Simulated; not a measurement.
Geometry optimisation, DFT PBEsol, scalar-relativistic, plane waves, PAW.

input.yaml

```yaml
crystal:
  lattice:
    - [6.697376, 0.0, 0.0]
    - [0.0, 6.37452, 0.0]
    - [0.0, 0.0, 17.393397]
  atoms:
    - { symbol: Sn, position: [0.0, 0.0, 0.0574931] }
    - { symbol: Sn, position: [0.5, 0.25, 0.0574931] }
    - { symbol: O, position: [1.0, 0.0, 0.1750497] }
    - { symbol: O, position: [0.1947, 0.25, 0.0574931] }
    - { symbol: O, position: [0.5, 0.0, 0.1324629] }
    - { symbol: O, position: [0.8053, 0.25, 0.0574931] }
    - { symbol: Sn, position: [0.5, 0.0, 0.2500195] }
    - { symbol: Sn, position: [0.0, 0.25, 0.2500195] }
    - { symbol: O, position: [0.5, 0.0, 0.3675761] }
    - { symbol: O, position: [0.6947, 0.25, 0.2500195] }
    - { symbol: O, position: [1.0, 0.0, 0.3249893] }
    - { symbol: O, position: [0.3053, 0.25, 0.2500195] }
    - { symbol: Sn, position: [0.0, 0.5, 0.0574931] }
    - { symbol: Sn, position: [0.5, 0.75, 0.0574931] }
    - { symbol: O, position: [1.0, 0.5, 0.1750497] }
    - { symbol: O, position: [0.1947, 0.75, 0.0574931] }
    - { symbol: O, position: [0.5, 0.5, 0.1324629] }
    - { symbol: O, position: [0.8053, 0.75, 0.0574931] }
    - { symbol: Sn, position: [0.5, 0.5, 0.2500195] }
    - { symbol: Sn, position: [0.0, 0.75, 0.2500195] }
    - { symbol: O, position: [0.5, 0.5, 0.3675761] }
    - { symbol: O, position: [0.6947, 0.75, 0.2500195] }
    - { symbol: O, position: [1.0, 0.5, 0.3249893] }
    - { symbol: O, position: [0.3053, 0.75, 0.2500195] }
    - { symbol: O, position: [0.0056654, 0.234427, 0.3704507], spin: 1.0 }
    - { symbol: O, position: [-0.1468005, 0.3656505, 0.3733254] }
magnetization:
  spin_polarized: true
basis:
  ecutwfc: 420.0
kpoints:
  mp_grid: { grid: [2, 2, 1] }
hamiltonian:
  xc: pbesol
  pseudopotentials: { kind: paw, paw: { folder: soft_1 } }
scf:
  occupations: { method: gaussian, width: 0.05 }
  lower_state_search: "off"
relax:
  f_tol: 0.03
  max_steps: 60
  adjacent_minimum: "off"
  constraints: [{ sites: [0, 1, 3, 4, 5, 12, 13, 15, 16, 17] }]
output:
  write_density: true
  write_potential: true
  elf: true
  volumetric_format: npy
```

Command:

```bash
$ dft run input.yaml --threads 4 --pin off --max-ram 10240MiB --backend cpu --events-out ev --progress --plain --runs-dir out
```

**Question.** Where does it end, and by what steps?

**Answer.** The run converged. Limits of this set-up: coarse k mesh, thin slab, slab without dipole correction, no dispersion correction for a molecule that may bind weakly, PAW files made for another functional. After 36 steps the energy has fallen by 7.611 eV; O25 moved furthest, 2.09 Å. Parted: Sn8–O25 (2.10 → 3.52 Å). Joined: O9–O21 (3.19 → 1.30 Å).

```json
{"step": "0", "energy less start (eV)": "0.0000", "largest force component (eV/Å)": "6.117", "accepted": "yes"}
{"step": "2", "energy less start (eV)": "-2.5676", "largest force component (eV/Å)": "2.370", "accepted": "yes"}
{"step": "4", "energy less start (eV)": "-3.6611", "largest force component (eV/Å)": "1.806", "accepted": "yes"}
{"step": "6", "energy less start (eV)": "-4.1436", "largest force component (eV/Å)": "0.362", "accepted": "yes"}
{"step": "8", "energy less start (eV)": "-4.3984", "largest force component (eV/Å)": "0.453", "accepted": "yes"}
{"step": "10", "energy less start (eV)": "-5.0199", "largest force component (eV/Å)": "2.408", "accepted": "yes"}
{"step": "12", "energy less start (eV)": "-6.6518", "largest force component (eV/Å)": "1.431", "accepted": "yes"}
{"step": "14", "energy less start (eV)": "-6.8932", "largest force component (eV/Å)": "0.302", "accepted": "yes"}
{"step": "16", "energy less start (eV)": "-6.9327", "largest force component (eV/Å)": "0.215", "accepted": "yes"}
{"step": "18", "energy less start (eV)": "-6.9417", "largest force component (eV/Å)": "0.088", "accepted": "yes"}
{"step": "20", "energy less start (eV)": "-6.9190", "largest force component (eV/Å)": "0.539", "accepted": "no"}
{"step": "22", "energy less start (eV)": "-6.9716", "largest force component (eV/Å)": "0.181", "accepted": "yes"}
{"step": "24", "energy less start (eV)": "-7.1698", "largest force component (eV/Å)": "0.359", "accepted": "yes"}
{"step": "26", "energy less start (eV)": "-7.2875", "largest force component (eV/Å)": "1.025", "accepted": "yes"}
{"step": "28", "energy less start (eV)": "-7.4358", "largest force component (eV/Å)": "1.478", "accepted": "yes"}
{"step": "30", "energy less start (eV)": "-7.5251", "largest force component (eV/Å)": "1.334", "accepted": "yes"}
{"step": "32", "energy less start (eV)": "-7.5943", "largest force component (eV/Å)": "0.359", "accepted": "yes"}
{"step": "34", "energy less start (eV)": "-7.6099", "largest force component (eV/Å)": "0.096", "accepted": "yes"}
{"step": "36", "energy less start (eV)": "-7.6105", "largest force component (eV/Å)": "0.008", "accepted": "yes"}
```

```xyz
26
Lattice="6.6974 0.0000 0.0000 0.0000 6.3745 0.0000 0.0000 0.0000 17.3934" Properties=species:S:1:pos:R:3
Sn 0.000 0.000 1.000
Sn 3.349 1.594 1.000
O 6.650 -0.040 3.004
O 1.304 1.594 1.000
O 3.349 0.000 2.304
O 5.393 1.594 1.000
Sn 3.311 0.031 4.413
Sn -0.006 1.593 4.411
O 3.077 0.941 6.512
O 4.623 1.593 4.257
O 6.729 0.033 5.654
O 2.030 1.594 4.070
Sn 0.000 3.187 1.000
Sn 3.349 4.781 1.000
O 6.650 3.226 3.004
O 1.304 4.781 1.000
O 3.349 3.187 2.304
O 5.393 4.781 1.000
Sn 3.311 3.155 4.414
Sn -0.031 4.780 4.507
O 3.079 2.243 6.513
O 4.568 4.780 4.584
O 6.729 3.153 5.654
O 2.066 4.780 4.491
O -1.745 0.990 7.406
O -1.744 2.184 7.411
```

Whether the end is a true minimum wasn't checked by a vibrational analysis.

Time of the run: 7 min on 4 threads of AMD EPYC 9R45 (Zen 5), on a shared host, peak memory 3.1 GiB.
